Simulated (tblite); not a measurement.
# IPEA1-xTB run of C3H7FSi (SMILES F[C@@H]1C[C@@H]1[SiH3])

What is the vertical singlet–triplet gap of C3H7FSi at IPEA1-xTB? 

Program for the calculation: tblite 0.8.0.

20 further runs of the same task are left out: 20 set aside as unsound or not needed.

### Step 1. Starting point

C3H7FSi: 12 atoms, total charge 0, spin state singlet. As SMILES, `F[C@@H]1C[C@@H]1[SiH3]`. The coordinates come from a GFN2-xTB relaxation.

Bond lengths: F1–C2 1.368 Å, C2–C3 1.487 Å, C2–C4 1.492 Å, C3–C4 1.510 Å, C4–Si5 1.890 Å, C2–H6 1.084 Å, C3–H7 1.079 Å, C3–H8 1.080 Å, C4–H9 1.084 Å, Si5–H10 1.466 Å, Si5–H11 1.460 Å, Si5–H12 1.463 Å. Some angles: F1–C2–C3 117.9°, F1–C2–C4 118.4°, C3–C2–C4 60.9°, C2–C3–C4 59.7°, C2–C4–C3 59.4°, C2–C4–Si5 120.0°, C3–C4–Si5 119.8°, F1–C2–H6 109.4°, C3–C2–H6 121.4°, C4–C2–H6 121.8°.

### Step 2. Energy and gradient at IPEA1-xTB

input.xyz

```xyz
12

F      1.706100     1.024720    -0.440800
C      0.837230     0.883430     0.606370
C      0.616200    -0.484850     1.146360
C     -0.469490     0.207220     0.357430
Si    -0.902680    -0.403020    -1.378280
H      0.920520     1.743060     1.261310
H      1.146140    -1.293260     0.666610
H      0.506610    -0.602930     2.214110
H     -1.294260     0.597200     0.942450
H     -1.920110    -1.446070    -1.221490
H      0.289690    -0.953450    -2.015810
H     -1.435930     0.727930    -2.138280
```

script.py

```python
# IPEA1-xTB energy and gradient
import json
import numpy as np
from tblite.interface import Calculator
from tblite.interface import symbols_to_numbers

symbols = list(map(str, np.loadtxt("input.xyz", skiprows=2, usecols=0, dtype=str, ndmin=1)))
numbers = np.array(symbols_to_numbers(symbols))
positions = np.loadtxt("input.xyz", skiprows=2, usecols=(1, 2, 3), ndmin=2) / 0.52917721

calculator = Calculator("IPEA1-xTB", numbers, positions, charge=0, uhf=0)
calculator.set("verbosity", 0)
calculator.set("accuracy", 0.1)
calculator.add("spin-polarization", 1.0)
res = calculator.singlepoint()

print(f"E(total): {res.get('energy'):.8f} Eh")
eps = np.atleast_2d(res.get("orbital-energies")) * 27.211386
occ = np.atleast_2d(res.get("orbital-occupations"))
filled = occ.sum(axis=0) if eps.shape[0] == 1 else occ[0]
homo = np.nonzero(filled > 0.5)[0].max()
print(f"HOMO {eps[0, homo]:.4f} eV")
if homo + 1 < eps.shape[1]:
    print(f"LUMO {eps[0, homo + 1]:.4f} eV, gap {eps[0, homo + 1] - eps[0, homo]:.4f} eV")
mu = res.get("dipole") * 2.541746
print(f"dipole: {np.linalg.norm(mu):.4f} D, components " + " ".join(f"{c:.4f}" for c in mu))
q = res.get("charges")
g = res.get("gradient")
print("atom     charge      dE/dx        dE/dy        dE/dz   (Eh/bohr)")
for i, s in enumerate(symbols):
    print(f"{s:<2}{i + 1:<3} {q[i]:9.4f} {g[i, 0]:12.7f} {g[i, 1]:12.7f} {g[i, 2]:12.7f}")
print(f"gradient norm {np.linalg.norm(g):.6f} Eh/bohr")
out = {k: np.asarray(res.get(k)).tolist() for k in ("energy", "gradient", "charges", "dipole", "orbital-energies", "orbital-occupations")}
out.update(symbols=symbols, positions=(positions * 0.529177210903).tolist())
json.dump(out, open("results.json", "w"))
```

On the command line:

```sh
python script.py
```

Log:

```text
E(total): -18.46025318 Eh
HOMO -12.1533 eV
LUMO -6.0855 eV, gap 6.0678 eV
dipole: 3.0525 D, components -1.3087 -0.2134 2.7495
atom     charge      dE/dx        dE/dy        dE/dz   (Eh/bohr)
F 1     -0.1767    0.0013876    0.0043106    0.0055048
C 2      0.0961   -0.0092662   -0.0105396   -0.0154841
C 3     -0.0338   -0.0139236    0.0038153   -0.0054997
C 4     -0.0612    0.0226546    0.0028289    0.0264359
Si5      0.1480   -0.0000252    0.0016098    0.0045350
H 6      0.0570    0.0006746    0.0030941    0.0015301
H 7      0.0454   -0.0022308    0.0023013   -0.0004000
H 8      0.0384    0.0008056   -0.0006294   -0.0011510
H 9      0.0528    0.0021459   -0.0038845   -0.0088748
H 10    -0.0518   -0.0091759   -0.0093335    0.0039524
H 11    -0.0596    0.0118856   -0.0052694   -0.0052382
H 12    -0.0545   -0.0049323    0.0116962   -0.0053105
gradient norm 0.051631 Eh/bohr
```

Wall time 0.31 s (1 thread of Intel Xeon at 2.70GHz, shared host).

### Step 3. The triplet, same level

script.py

```python
import json
import numpy as np
from tblite.interface import Calculator

symbols = ["F", "C", "C", "C", "Si", "H", "H", "H", "H", "H", "H", "H"]
numbers = np.array([9, 6, 6, 6, 14, 1, 1, 1, 1, 1, 1, 1])
positions = np.array([  # bohr
    [3.224062, 1.936440, -0.832991],
    [1.582135, 1.669441, 1.145873],
    [1.164449, -0.916234, 2.166306],
    [-0.887208, 0.391589, 0.675445],
    [-1.705818, -0.761597, -2.604572],
    [1.739531, 3.293906, 2.383530],
    [2.165891, -2.443907, 1.259710],
    [0.957354, -1.139373, 4.184062],
    [-2.445797, 1.128544, 1.780972],
    [-3.628482, -2.732676, -2.308282],
    [0.547435, -1.801759, -3.809329],
    [-2.713514, 1.375588, -4.040764],
])

tb = Calculator("IPEA1-xTB", numbers, positions, charge=0, uhf=2)
tb.set("accuracy", 0.1)
tb.add("spin-polarization", 1.0)
wfn = tb.singlepoint()

print(f"E(total): {wfn.get('energy'):.8f} Eh")
eps = np.atleast_2d(wfn.get("orbital-energies")) * 27.211386
occ = np.atleast_2d(wfn.get("orbital-occupations"))
filled = occ.sum(axis=0) if eps.shape[0] == 1 else occ[0]
homo = np.nonzero(filled > 0.5)[0].max()
print("  MO   occupation   energy/eV")
for i in range(max(0, homo - 4), min(eps.shape[1], homo + 5)):
    print(f"{i + 1:4d} {filled[i]:10.4f} {eps[0, i]:12.4f}")
mu = wfn.get("dipole") * 2.541746
print(f"dipole: {np.linalg.norm(mu):.4f} D, components " + " ".join(f"{c:.4f}" for c in mu))
q = wfn.get("charges")
g = wfn.get("gradient")
print("atom     charge      dE/dx        dE/dy        dE/dz   (Eh/bohr)")
for i, s in enumerate(symbols):
    print(f"{s:<2}{i + 1:<3} {q[i]:9.4f} {g[i, 0]:12.7f} {g[i, 1]:12.7f} {g[i, 2]:12.7f}")
print(f"gradient norm {np.linalg.norm(g):.6f} Eh/bohr")
out = {k: np.asarray(wfn.get(k)).tolist() for k in ("energy", "gradient", "charges", "dipole", "orbital-energies", "orbital-occupations")}
out.update(symbols=symbols, positions=(positions * 0.529177210903).tolist())
json.dump(out, open("results.json", "w"))
```

On the command line:

```sh
python script.py
```

Log:

```text
------------------------------------------------------------
  cycle        total energy    energy error   density error
------------------------------------------------------------
      1     -18.09175913455  -1.8316359E+01   3.2773523E-01
      2     -18.14905995570  -5.7300821E-02   2.1981694E-01
      3     -18.12451540716   2.4544549E-02   1.3047664E-01
      4     -18.16227998548  -3.7764578E-02   6.6126349E-02
      5     -18.23716852540  -7.4888540E-02   1.4361430E-02
      6     -18.23726060341  -9.2078010E-05   8.7423556E-03
      7     -18.23666510004   5.9550338E-04   7.8426095E-03
      8     -18.23736636577  -7.0126573E-04   4.2179388E-03
      9     -18.23753192526  -1.6555949E-04   1.0249106E-03
     10     -18.23753570241  -3.7771542E-06   7.9664961E-04
     11     -18.23753696871  -1.2662974E-06   3.6198109E-04
     12     -18.23753779713  -8.2842092E-07   1.5057253E-04
     13     -18.23753794613  -1.4899293E-07   2.5471166E-05
     14     -18.23753794861  -2.4848923E-09   1.0017826E-05
     15     -18.23753794904  -4.2726356E-10   2.7038960E-06
     16     -18.23753794907  -2.8720137E-11   7.8291396E-07
------------------------------------------------------------

 total:                                   0.031 sec
E(total): -18.23753795 Eh
  MO   occupation   energy/eV
  12     1.0000     -13.3881
  13     1.0000     -13.0801
  14     1.0000     -12.9348
  15     1.0000     -12.6216
  16     1.0000      -6.2089
  17     0.0000      -5.1250
  18     0.0000      -4.9200
  19     0.0000      -4.8259
  20     0.0000      -3.8947
dipole: 3.9517 D, components -2.1750 -0.5286 3.2566
atom     charge      dE/dx        dE/dy        dE/dz   (Eh/bohr)
F 1     -0.1904    0.0250868    0.0112037   -0.0357979
C 2      0.1286   -0.0514705   -0.0502251    0.0418225
C 3     -0.0023    0.0265570    0.0267045   -0.0015991
C 4     -0.0057    0.0054835    0.0121058   -0.0284552
Si5      0.1047   -0.0036789    0.0078356    0.0352147
H 6     -0.0080    0.0031529    0.0056384    0.0065033
H 7      0.0308   -0.0084574   -0.0066074   -0.0007956
H 8     -0.0104   -0.0003355   -0.0001245    0.0034985
H 9      0.0450    0.0027890   -0.0012450   -0.0056340
H 10    -0.0140   -0.0091498   -0.0096747   -0.0045193
H 11    -0.0419    0.0155660   -0.0055451   -0.0028755
H 12    -0.0364   -0.0055433    0.0099337   -0.0073624
gradient norm 0.116600 Eh/bohr
```

It took 0.25 s on 1 thread of Intel Xeon at 2.70GHz, shared host.

### Step 4. What came out

At IPEA1-xTB:

```
                                        quantity         value
                           singlet: total energy  -18.46025 Eh
                          singlet: dipole moment        3.05 D
                            singlet: HOMO energy     -12.15 eV
                            singlet: LUMO energy      -6.09 eV
                          singlet: HOMO–LUMO gap       6.07 eV
               singlet: largest force on an atom    1.796 eV/Å
                           triplet: total energy  -18.23754 Eh
                          triplet: dipole moment        3.95 D
  triplet: HOMO energy (as the program lists it)      -6.21 eV
  triplet: LUMO energy (as the program lists it)      -5.13 eV
               triplet: largest force on an atom    4.278 eV/Å
vertical energy of the triplet above the singlet      6.060 eV
```

What this shows: At this shape the triplet lies 6.06 eV (585 kJ/mol) above the singlet. The largest force (singlet) is 1.80 eV/Å: the shape isn't a stationary point for this species at this level. Mulliken charges (singlet) run from -0.18 on F1 to +0.15 on Si5. Mulliken charges (triplet) run from -0.19 on F1 to +0.13 on C2.
